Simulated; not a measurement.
# W3Cl: a trial structure relaxed, part 2 of 3

Aim: relax W3Cl from this start, Ni3Sn (D0_19) type (P6_3/mmc, No. 194), and see where it ends.

DFT PBE, scalar-relativistic, plane waves, PAW. Earlier steps stand in the parts before.

### Step 3. Rough relaxation on the coarse mesh

input.yaml

```yaml
crystal:
  lattice:
    - [5.9980825765, 0.0, 0.0]
    - [-2.9990412882, 5.1944918852, 0.0]
    - [0.0, 0.0, 4.8143867257]
  atoms:
    - { symbol: W, position: [0.833, 0.666, 0.25] }
    - { symbol: W, position: [0.167, 0.833, 0.75] }
    - { symbol: W, position: [0.334, 0.167, 0.25] }
    - { symbol: W, position: [0.167, 0.334, 0.75] }
    - { symbol: W, position: [0.833, 0.167, 0.25] }
    - { symbol: W, position: [0.666, 0.833, 0.75] }
    - { symbol: Cl, position: [0.3333333333, 0.6666666667, 0.25] }
    - { symbol: Cl, position: [0.6666666667, 0.3333333333, 0.75] }
basis:
  ecutwfc: 420
kpoints:
  mp_grid: { grid: [3, 3, 4] }
hamiltonian:
  xc: pbe
scf:
  occupations: { method: gaussian, width: 0.1 }
  lower_state_search: "off"
output:
  forces: true
  stress: true
  eigenvalues: true
relax:
  adjacent_minimum: "off"
  f_tol: 0.04
  max_steps: 70
  cell: { stress_tol: 0.4 }
```

On the command line:

```bash
$ dft run input.yaml --threads 1 --pin off --max-ram 2560MiB --backend cpu --events-out ev --progress --plain --runs-dir out
```

The log of the run:

```text
Warning: RAYON_NUM_THREADS=1 ignored (pool sized by the plan → 1); use --threads N
Engine: dft, x86_64-unknown-linux-gnu
Pseudopotentials: kind: paw
Pseudopotential: W, paw, valence charge 14, recommended cutoff 420 eV (normal), W.paw
Pseudopotential: Cl, paw, valence charge 7, recommended cutoff 420 eV (normal), Cl.paw
Functional definition: PBE
  parameter kappa = 0.804
  parameter beta = 0.06672455060314922
  exchange = pbe_x(kappa = kappa, mu = beta*pi^2/3)
  correlation = pbe_c(beta = beta)
Crystal: 8 atoms, lattice volume = 150.002 Å³
Basis set: ecut = 420 eV, 2879 PW (Γ), exchange–correlation on 90×90×72 points (8 copies of the dense FFT grid, shifted against one another)
Bands: 59, of which v1, the nominal top of the filled ones, is band 49 counted from 1 (48 counted from 0)
Symmetry: 24 space group operations
Space group: P63/mmc (ITA 194), of the structure as read, at distance tolerance 5.3e-5 Å
k-points: 9 of 36
Non-local potential: W, projectors of the file, l = 0: 3, l = 1: 2, l = 2: 2, l = 3: 1
Non-local potential: Cl, projectors of the file, l = 0: 2, l = 1: 2, l = 2: 2
PAW form: soft (Blöchl's): semilocal exchange-correlation on the pseudo side does not see the compensation charge
PAW one-centre angular grid: W, 590 points (default); XC on 64 Gauss nodes
PAW one-centre angular grid: Cl, 110 points (default); XC on 64 Gauss nodes
Initial density: superposition of atomic densities (neutral atoms: chi_scale 0, normalization atom), corrected by the library's trained network
Initial wavefunctions: pseudopotential atomic-orbital guess
Functional: x = pbe(κ = 0.804, μ = 0.2195149727645171), c = pbe(β = 0.06672455060314922)
SCF iter   1: F=—  HF=-64455.649552 eV  |F-HF|=—  |Δ(HF+E_count)|=         —  Δρ=7.55e-3  dr2=7.03e-2  ethr=1.77e-3  ⟨swp⟩=4.4  Hψ=1944  notcnv=0
preconditioner: auto → Kerker (q_TF=auto, 2.541 Å⁻¹)  [metal: Δε(μ)=0.015 eV  Ē_g=5.516 eV  σ=0.100 eV  W_gap=0.09  n_scr=44 (ndim 8)  ℏωp=21.4 eV  f_vac=0.000  D(μ)=10.16/eV (n_scr^D=118)]
SCF iter   2: F=—  HF=-64455.641552 eV  |F-HF|=—  |Δ(HF+E_count)|=   8.00e-3  Δρ=4.30e-3  dr2=2.44e-2  ethr=7.17e-5  ⟨swp⟩=1.0  Hψ=612  notcnv=0
SCF iter   3: F=—  HF=-64455.638368 eV  |F-HF|=—  |Δ(HF+E_count)|=   3.18e-3  Δρ=3.91e-4  dr2=1.66e-4  ethr=2.49e-5  ⟨swp⟩=2.0  Hψ=678  notcnv=0
SCF iter   4: F=—  HF=-64455.638397 eV  |F-HF|=—  |Δ(HF+E_count)|=   2.89e-5  Δρ=9.17e-5  dr2=7.20e-6  ethr=1.70e-7  ⟨swp⟩=2.1  Hψ=760  notcnv=0
SCF iter   5: F=—  HF=-64455.638565 eV  |F-HF|=—  |Δ(HF+E_count)|=   1.68e-4  Δρ=1.72e-5  dr2=3.34e-7  ethr=7.35e-9  ⟨swp⟩=2.4  Hψ=912  notcnv=0
SCF iter   6: F=-64455.638565 eV  HF=-64455.638565 eV  |F-HF|=6.11e-10  |Δ(HF+E_count)|=   4.78e-8  Δρ=3.35e-6  dr2=1.32e-8  ethr=1.02e-10  ⟨swp⟩=9.1  Hψ=2056  notcnv=0
SCF 1 converged in 6 iterations: F = -64455.638565 eV  dr2 = 1.32e-8
relax step   1: F+E_penalty+E_count = -64455.63856484 eV  Δ(F+E_penalty+E_count) = +0.000e0 eV  max|allowed force component| = 1.434e0 eV/Å  Δτ_max = 0.0000 Å  P = -19.487 GPa  Ω = 150.002 Å³  (6 SCF iters, dr2 threshold 1.00e-7 eV, accepted)
Crystal: 8 atoms, lattice volume = 129.377 Å³
Basis set: ecut = 420 eV, 2583 PW (Γ), exchange–correlation on 90×90×72 points (8 copies of the dense FFT grid, shifted against one another)
Initial density: handed on by an earlier stage of this run
Initial wavefunctions: those handed on with the density
SCF iter   1: F=—  HF=-64458.351209 eV  |F-HF|=—  |Δ(HF+E_count)|=         —  Δρ=3.33e-2  dr2=5.19e0  ethr=3.10e-3  ⟨swp⟩=7.9  Hψ=1959  notcnv=0
preconditioner: auto → Kerker (q_TF=auto, 2.605 Å⁻¹)  [metal: Δε(μ)=0.080 eV  Ē_g=6.248 eV  σ=0.100 eV  W_gap=0.40  n_scr=44 (ndim 8)  ℏωp=23.1 eV  f_vac=0.000  D(μ)=8.52/eV (n_scr^D=82)]
SCF iter   2: F=—  HF=-64457.701866 eV  |F-HF|=—  |Δ(HF+E_count)|=   6.49e-1  Δρ=1.97e-2  dr2=2.06e0  ethr=3.10e-3  ⟨swp⟩=2.0  Hψ=653  notcnv=0  defer=22
SCF iter   3: F=—  HF=-64457.277184 eV  |F-HF|=—  |Δ(HF+E_count)|=   4.25e-1  Δρ=3.93e-3  dr2=1.36e-2  ethr=2.10e-3  ⟨swp⟩=2.7  Hψ=759  notcnv=0  defer=25
SCF iter   4: F=—  HF=-64457.274986 eV  |F-HF|=—  |Δ(HF+E_count)|=   2.20e-3  Δρ=8.76e-4  dr2=2.72e-3  ethr=1.39e-5  ⟨swp⟩=2.4  Hψ=918  notcnv=0  defer=26
SCF iter   5: F=—  HF=-64457.274512 eV  |F-HF|=—  |Δ(HF+E_count)|=   4.74e-4  Δρ=1.82e-4  dr2=3.92e-5  ethr=2.77e-6  ⟨swp⟩=2.0  Hψ=691  notcnv=0  defer=26
SCF iter   6: F=—  HF=-64457.274664 eV  |F-HF|=—  |Δ(HF+E_count)|=   1.52e-4  Δρ=2.78e-5  dr2=1.12e-6  ethr=4.00e-8  ⟨swp⟩=2.1  Hψ=739  notcnv=0  defer=26
SCF iter   7: F=-64457.274664 eV  HF=-64457.274664 eV  |F-HF|=3.97e-9  |Δ(HF+E_count)|=   3.05e-8  Δρ=4.35e-6  dr2=1.81e-8  ethr=8.16e-10  ⟨swp⟩=10.6  Hψ=2184  notcnv=0
SCF 2 converged in 7 iterations: F = -64457.274664 eV  dr2 = 1.81e-8
relax step   2: F+E_penalty+E_count = -64457.27466415 eV  Δ(F+E_penalty+E_count) = -1.636e0 eV  max|allowed force component| = 9.568e-2 eV/Å  Δτ_max = 0.1026 Å  P = +8.420 GPa  Ω = 129.377 Å³  energy of the carried Pulay correction = +4.917e-3 eV  (7 SCF iters, dr2 threshold 8.00e-7 eV, accepted)
Crystal: 8 atoms, lattice volume = 135.193 Å³
Basis set: ecut = 420 eV, 2643 PW (Γ), exchange–correlation on 90×90×72 points (8 copies of the dense FFT grid, shifted against one another)
iter 1 solved again at ethr=2.59e-4 eV; its pass at ethr=3.10e-3 eV (dr2=2.54e-1 eV) is discarded
SCF iter   1: F=—  HF=-64457.454570 eV  |F-HF|=—  |Δ(HF+E_count)|=         —  Δρ=6.95e-3  dr2=2.48e-1  ethr=2.59e-4  ⟨swp⟩=1.0  Hψ=2256  notcnv=0
preconditioner: auto → Kerker (q_TF=auto, 2.586 Å⁻¹)  [metal: Δε(μ)=0.004 eV  Ē_g=6.166 eV  σ=0.100 eV  W_gap=0.02  n_scr=44 (ndim 8)  ℏωp=22.6 eV  f_vac=0.000  D(μ)=10.23/eV (n_scr^D=130)]
SCF iter   2: F=—  HF=-64457.422560 eV  |F-HF|=—  |Δ(HF+E_count)|=   3.20e-2  Δρ=3.86e-3  dr2=8.68e-2  ethr=2.53e-4  ⟨swp⟩=1.0  Hψ=531  notcnv=0
SCF iter   3: F=—  HF=-64457.404474 eV  |F-HF|=—  |Δ(HF+E_count)|=   1.81e-2  Δρ=8.52e-4  dr2=1.68e-3  ethr=8.85e-5  ⟨swp⟩=2.0  Hψ=695  notcnv=0
SCF iter   4: F=—  HF=-64457.404061 eV  |F-HF|=—  |Δ(HF+E_count)|=   4.13e-4  Δρ=1.56e-4  dr2=2.67e-5  ethr=1.71e-6  ⟨swp⟩=2.0  Hψ=807  notcnv=0
SCF iter   5: F=—  HF=-64457.404219 eV  |F-HF|=—  |Δ(HF+E_count)|=   1.57e-4  Δρ=2.30e-5  dr2=6.06e-7  ethr=8.16e-10  ⟨swp⟩=7.8  Hψ=2639  notcnv=0
SCF iter   6: F=-64457.404219 eV  HF=-64457.404219 eV  |F-HF|=3.13e-10  |Δ(HF+E_count)|=   5.46e-8  Δρ=3.28e-6  dr2=1.04e-8  ethr=6.18e-10  ⟨swp⟩=2.0  Hψ=1722  notcnv=0
SCF 3 converged in 6 iterations: F = -64457.404219 eV  dr2 = 1.04e-8
relax step   3: F+E_penalty+E_count = -64457.40421863 eV  Δ(F+E_penalty+E_count) = -1.296e-1 eV  max|allowed force component| = 4.428e-1 eV/Å  Δτ_max = 0.0021 Å  P = -0.788 GPa  Ω = 135.193 Å³  energy of the carried Pulay correction = +3.458e-3 eV  (6 SCF iters, dr2 threshold 8.00e-7 eV, accepted)
[... from here on, the SCF cycles and remarks between the steps are left out ...]
relax step   4: F+E_penalty+E_count = -64457.46564378 eV  Δ(F+E_penalty+E_count) = -6.143e-2 eV  max|allowed force component| = 2.874e-1 eV/Å  Δτ_max = 0.0277 Å  P = +0.012 GPa  Ω = 136.197 Å³  energy of the carried Pulay correction = +3.212e-3 eV  (6 SCF iters, dr2 threshold 8.00e-7 eV, accepted)
relax step   5: F+E_penalty+E_count = -64456.90114081 eV  Δ(F+E_penalty+E_count) = +5.645e-1 eV  max|allowed force component| = 2.528e0 eV/Å  Δτ_max = 0.1848 Å  P = +13.052 GPa  Ω = 145.491 Å³  energy of the carried Pulay correction = +1.016e-3 eV  (7 SCF iters, dr2 threshold 8.00e-7 eV, rejected (line search))
relax step   6: F+E_penalty+E_count = -64457.54753794 eV  Δ(F+E_penalty+E_count) = -8.189e-2 eV  max|allowed force component| = 9.185e-3 eV/Å  Δτ_max = 0.0448 Å  P = -0.482 GPa  Ω = 139.838 Å³  energy of the carried Pulay correction = +2.335e-3 eV  (8 SCF iters, accepted)
relax step   7: F+E_penalty+E_count = -64457.57784643 eV  Δ(F+E_penalty+E_count) = -3.031e-2 eV  max|allowed force component| = 3.550e-1 eV/Å  Δτ_max = 0.0338 Å  P = +1.125 GPa  Ω = 141.892 Å³  energy of the carried Pulay correction = +1.850e-3 eV  (6 SCF iters, dr2 threshold 8.00e-7 eV, accepted)
relax step   8: F+E_penalty+E_count = -64457.61877138 eV  Δ(F+E_penalty+E_count) = -4.092e-2 eV  max|allowed force component| = 2.509e-1 eV/Å  Δτ_max = 0.0030 Å  P = +0.633 GPa  Ω = 142.911 Å³  energy of the carried Pulay correction = +1.612e-3 eV  (6 SCF iters, dr2 threshold 8.00e-7 eV, accepted)
relax step   9: F+E_penalty+E_count = -64457.61695283 eV  Δ(F+E_penalty+E_count) = +1.819e-3 eV  max|allowed force component| = 4.527e-2 eV/Å  Δτ_max = 0.0061 Å  P = +1.009 GPa  Ω = 143.223 Å³  energy of the carried Pulay correction = +1.540e-3 eV  (6 SCF iters, dr2 threshold 8.00e-7 eV, rejected (line search))
relax step  10: F+E_penalty+E_count = -64457.64251994 eV  Δ(F+E_penalty+E_count) = -2.375e-2 eV  max|allowed force component| = 5.806e-2 eV/Å  Δτ_max = 0.0203 Å  P = -0.800 GPa  Ω = 142.492 Å³  energy of the carried Pulay correction = +1.710e-3 eV  (7 SCF iters, accepted)
relax step  11: F+E_penalty+E_count = -64457.64431915 eV  Δ(F+E_penalty+E_count) = -1.799e-3 eV  max|allowed force component| = 1.010e-2 eV/Å  Δτ_max = 0.0021 Å  P = +0.187 GPa  Ω = 141.558 Å³  energy of the carried Pulay correction = +1.929e-3 eV  (6 SCF iters, dr2 threshold 8.00e-7 eV, accepted)
Basis set: ecut = 420 eV, 2757 PW (Γ), exchange–correlation on 90×90×60 points (8 copies of the dense FFT grid, shifted against one another)
Initial wavefunctions: pseudopotential atomic-orbital guess (no wavefunctions were taken with the density)
iter 1 solved again at ethr=4.37e-8 eV; its pass at ethr=3.10e-3 eV (dr2=4.28e-5 eV) is discarded
SCF iter   1: F=—  HF=-64457.643110 eV  |F-HF|=—  |Δ(HF+E_count)|=         —  Δρ=1.89e-4  dr2=4.67e-6  ethr=4.37e-8  ⟨swp⟩=3.6  Hψ=3402  notcnv=0
preconditioner: auto → Kerker (q_TF=auto, 2.566 Å⁻¹)  [metal: Δε(μ)=0.048 eV  Ē_g=6.062 eV  σ=0.100 eV  W_gap=0.26  n_scr=44 (ndim 8)  ℏωp=22.1 eV  f_vac=0.000  D(μ)=10.67/eV (n_scr^D=124)]
SCF iter   2: F=—  HF=-64457.643194 eV  |F-HF|=—  |Δ(HF+E_count)|=   8.40e-5  Δρ=9.82e-5  dr2=1.25e-6  ethr=4.77e-9  ⟨swp⟩=1.0  Hψ=531  notcnv=0
SCF iter   3: F=—  HF=-64457.643205 eV  |F-HF|=—  |Δ(HF+E_count)|=   1.18e-5  Δρ=3.97e-6  dr2=6.89e-9  ethr=1.28e-9  ⟨swp⟩=3.0  Hψ=1023  notcnv=0
iter 4 did not close the SCF: its close was put off for the readings that it lacked (scf_convergence_deferred on its scf_iter line)
SCF iter   4: F=-64457.643205 eV  HF=-64457.643205 eV  |F-HF|=2.04e-10  |Δ(HF+E_count)|=   1.63e-9  Δρ=5.15e-7  dr2=1.54e-10  ethr=7.03e-12  ⟨swp⟩=2.6  Hψ=892  notcnv=0
iter 5 did not close the SCF: its close was put off for the readings that it lacked (scf_convergence_deferred on its scf_iter line)
SCF iter   5: F=-64457.643205 eV  HF=-64457.643205 eV  |F-HF|=2.18e-11  |Δ(HF+E_count)|=  2.62e-10  Δρ=8.31e-8  dr2=1.07e-11  ethr=1.00e-12  ⟨swp⟩=1.2  Hψ=534  notcnv=0
SCF iter   6: F=-64457.643205 eV  HF=-64457.643205 eV  |F-HF|=1.46e-11  |Δ(HF+E_count)|=  2.18e-11  Δρ=1.91e-8  dr2=6.18e-13  ethr=1.00e-12  ⟨swp⟩=1.8  Hψ=1184  notcnv=0
SCF 12 converged in 6 iterations: F = -64457.643205 eV  dr2 = 6.18e-13
relax step  12: F+E_penalty+E_count = -64457.64320537 eV  Δ(F+E_penalty+E_count) = +1.114e-3 eV  max|allowed force component| = 1.028e-2 eV/Å  Δτ_max = 0.0000 Å  P = +0.184 GPa  Ω = 141.558 Å³  stress off target by 3.30e-1 GPa  SCF on the basis re-selected at this cell (its energy is not comparable with the rows above)  (6 SCF iters)
basis re-selected at this cell: Δ(F+E_penalty+E_count) = +1.114e-3 eV, ΔP = -0.004 GPa vs the last step (what re-selecting the basis moved, of the pressure what is left beyond the Pulay correction that the steps carried, after the strain that the cell walked since its last selection, with what the two solves' SCF thresholds leave and, on support functions, any second-order correction that the steps lacked; it is no measure of the basis error at this ecutwfc). The dense FFT grid was sized anew with the basis: this SCF ran on 45×45×30 points, the steps before it on 45×45×36, so part of this shift can come from that change (see relax.cell in the input reference). This SCF's stress stands 3.30e-1 GPa from its target on what of the cell is left free (relax.cell.stress_tol is 4.00e-1 GPa) and its largest allowed force component is 1.03e-2 eV/Å (relax.f_tol is 4.00e-2 eV/Å): within both
SCF converged after 6 iterations
Free energy (F): -64457.643205 eV
Harris-Foulkes:  -64457.643205 eV  (|F-HF|=1.46e-11)
Internal energy: -64457.589857 eV  (E = F + TS)
E sigma→0 (E₀):  -64457.616531 eV
Entropy (-TS):   -0.053348 eV (-6.669 meV/atom)
Fermi energy:    17.608512 eV
--- Per-component energies (eV) ---
  E_band       = -791.675512
  E_kinetic    = 3014.488156
  E_local      = -5615.456332  (includes V_loc(G=0)·N_el)
  E_nonlocal   = 75.597322
  E_hartree    = 2072.295554
  E_xc         = -1808.311344
  E_vxc        = -1667.340745  (∫ρ·V_xc dr)
  E_paw        = -52693.903797  (= ΣΔE_a)
  E_vpaw       = -743.554802  (= ΣTr[D̂ρ^β])
  E_aug_tail   = -0.000182  (compensation charges beyond the density's cutoff)
  E_ewald      = -9502.299234
  E_smearing   = -0.053348  (= −TS)
  E_closure    = 0.000000  (closes the sum)
  Σ components = -64457.643205   (vs F -64457.643205, Δ=0.00e0)
--- Forces (eV/Å), atoms counted from 1 ---
  atom   1  W     -0.00000000    -0.01028414     0.00000000
  atom   2  W      0.00890633    -0.00514207    -0.00000000
  atom   3  W      0.00890633     0.00514207    -0.00000000
  atom   4  W      0.00000000     0.01028414    -0.00000000
  atom   5  W     -0.00890633     0.00514207     0.00000000
  atom   6  W     -0.00890633    -0.00514207     0.00000000
  atom   7  Cl    -0.00000000     0.00000000     0.00000000
  atom   8  Cl     0.00000000    -0.00000000    -0.00000000
  max |Σ_I F_I| component: 6.94e-18 eV/Å
--- Stress (GPa, compression-positive) ---
        0.110615       0.000000      -0.000000
        0.000000       0.110615       0.000000
       -0.000000       0.000000       0.329905
  P = ⅓ Tr σ = 0.1837 GPa (1.837 kbar)
--- Band table (eV; the first three rows and the last of 9) ---
  k-point 0: bands = ["-56.5845", "-56.5003", "-56.5003", "-56.4389", "-56.4281", "-56.4281", "-21.4101", "-21.3400", "-21.0200", "-21.0200", "-21.0177", "-21.0060", "-21.0060", "-20.9399", "-20.9399", "-20.8432", "-20.5067", "-20.5067", "-20.4780", "-20.4780", "-20.4003", "-20.4003", "-20.3806", "-20.1493", "-0.5475", "-0.2758", "10.3064", "10.3449", "10.3449", "10.6872", "10.6872", "10.7641", "11.1741", "12.9082", "13.3540", "13.3540", "13.4037", "13.9406", "14.1726", "14.1726", "14.7082", "14.7082", "15.2455", "15.5569", "16.4582", "16.4582", "16.9696", "17.1188", "17.1188", "18.6443", "18.6443", "18.7774", "18.7774", "19.1524", "19.1524", "19.3268", "19.3268", "19.8144", "19.8144"]
  k-point 1: bands = ["-56.5634", "-56.4898", "-56.4898", "-56.4604", "-56.4387", "-56.4387", "-21.3579", "-21.3299", "-21.2484", "-21.2484", "-21.0758", "-21.0758", "-20.9400", "-20.7777", "-20.6590", "-20.6590", "-20.5337", "-20.5337", "-20.5150", "-20.5150", "-20.4507", "-20.3070", "-20.3070", "-20.3054", "-0.4644", "-0.2861", "9.7290", "10.1591", "10.4410", "10.4410", "10.9664", "10.9664", "12.6228", "12.6886", "12.8809", "12.8809", "13.7645", "13.7645", "13.9336", "13.9850", "15.5402", "15.5402", "15.5765", "15.5765", "15.9122", "15.9547", "16.3976", "17.5753", "17.5753", "17.7065", "17.7065", "18.6795", "18.6795", "18.7872", "18.7872", "19.6045", "20.1195", "20.1195", "20.5942"]
  k-point 2: bands = ["-56.5121", "-56.5121", "-56.4642", "-56.4642", "-56.4642", "-56.4642", "-21.3187", "-21.3187", "-21.2569", "-21.2569", "-21.2569", "-21.2569", "-20.6559", "-20.6559", "-20.6165", "-20.6165", "-20.5332", "-20.5332", "-20.5332", "-20.5332", "-20.3733", "-20.3733", "-20.3733", "-20.3733", "-0.3385", "-0.3385", "9.5915", "9.5915", "10.8323", "10.8323", "10.8323", "10.8323", "13.0917", "13.0917", "13.3087", "13.3087", "13.3087", "13.3087", "14.7895", "14.7895", "14.9438", "14.9438", "14.9438", "14.9438", "15.3992", "15.3992", "17.4845", "17.4845", "17.4845", "17.4845", "17.9704", "17.9704", "19.5542", "19.5542", "19.5815", "19.5815", "19.5815", "19.5815", "21.0536"]
  k-point 8: bands = ["-56.5097", "-56.5097", "-56.4666", "-56.4666", "-56.4642", "-56.4642", "-21.2745", "-21.2745", "-21.2475", "-21.2475", "-21.2403", "-21.2403", "-20.6488", "-20.6488", "-20.6260", "-20.6260", "-20.5982", "-20.5982", "-20.5518", "-20.5518", "-20.3748", "-20.3748", "-20.3642", "-20.3642", "-0.2894", "-0.2894", "9.5308", "9.5308", "10.2283", "10.2283", "10.8649", "10.8649", "12.4583", "12.4583", "13.8360", "13.8360", "14.2771", "14.2771", "15.1405", "15.1405", "15.7634", "15.7634", "15.7845", "15.7845", "16.4655", "16.4655", "16.8734", "16.8734", "17.6740", "17.6740", "18.2551", "18.2551", "18.5359", "18.5359", "18.7348", "18.7348", "18.7406", "18.7406", "19.3003"]
--- Relaxed structure (11 steps of the walk, 9 accepted, 1 SCFs on fresh bases) ---
  F+E_penalty+E_count = -64457.64320537 eV   max|allowed force component| = 1.028e-2 eV/Å   (the final SCF, on the basis selected at the relaxed cell)
  cell:  # Å, volume = 141.5583 Å³
    - [6.118689339404772, -2.944779712559475e-11, -2.355317924400681e-34]
    - [-3.059344669676883, 5.298940405804282, -9.452655603785195e-34]
    - [2.3267766668889987e-34, -1.1597527449024853e-33, 4.366041279720499]
  atoms:
    - { symbol: W, position: [0.8510324807818406, 0.7020649615636816, 0.25] }
    - { symbol: W, position: [0.14896751921815926, 0.8510324807818408, 0.7500000000000001] }
    - { symbol: W, position: [0.2979350384363185, 0.1489675192181593, 0.25] }
    - { symbol: W, position: [0.14896751921815926, 0.29793503843631863, 0.7500000000000001] }
    - { symbol: W, position: [0.8510324807818406, 0.14896751921815934, 0.25] }
    - { symbol: W, position: [0.7020649615636817, 0.8510324807818411, 0.7500000000000001] }
    - { symbol: Cl, position: [0.33333333333333326, 0.6666666666666669, 0.25] }
    - { symbol: Cl, position: [0.6666666666666666, 0.3333333333333334, 0.7500000000000001] }
```

Run time: 87 s. Hardware: 1 thread of Intel Xeon Platinum 8259CL at 2.50GHz (Skylake/Cascade Lake), shared host; peak memory 0.5 GiB.

Relaxation path:

```
step  energy from step 1 (eV/cell)  largest force component (eV/Å)  pressure (GPa)  volume (Å³)
   1                        0.0000                          1.4344          -19.49       150.00
   2                       -1.6361                          0.0957            8.42       129.38
   3                       -1.7657                          0.4428           -0.79       135.19
   4                       -1.8271                          0.2874            0.01       136.20
   5                       -1.2626                          2.5283           13.05       145.49
   6                       -1.9090                          0.0092           -0.48       139.84
   7                       -1.9393                          0.3550            1.13       141.89
   8                       -1.9802                          0.2509            0.63       142.91
   9                       -1.9784                          0.0453            1.01       143.22
  10                       -2.0040                          0.0581           -0.80       142.49
  11                       -2.0058                          0.0101            0.19       141.56
  12                       -2.0046                          0.0103            0.18       141.56
```

Step 1 is the start. Step 12 repeats the geometry before it on a plane-wave basis chosen anew for that cell, so its energy need not be comparable with the rows above. Steps 5, 9 were tried and not accepted.

|  | before | after | change |
| --- | --- | --- | --- |
| a (Å) | 5.998 | 6.119 | +2.0 % |
| b (Å) | 5.998 | 6.119 | +2.0 % |
| c (Å) | 4.814 | 4.366 | -9.3 % |
| volume (Å³/atom) | 18.75 | 17.69 | -5.6 % |
| shortest distance (Å) | 2.963 | 2.694 | -9.1 % |
| space group (0.01 Å) | P6_3/mmc | P6_3/mmc | same |

The run keeps the 24 symmetry operations of the start, so it could not have lowered the symmetry.

[end of part 2 of 3]
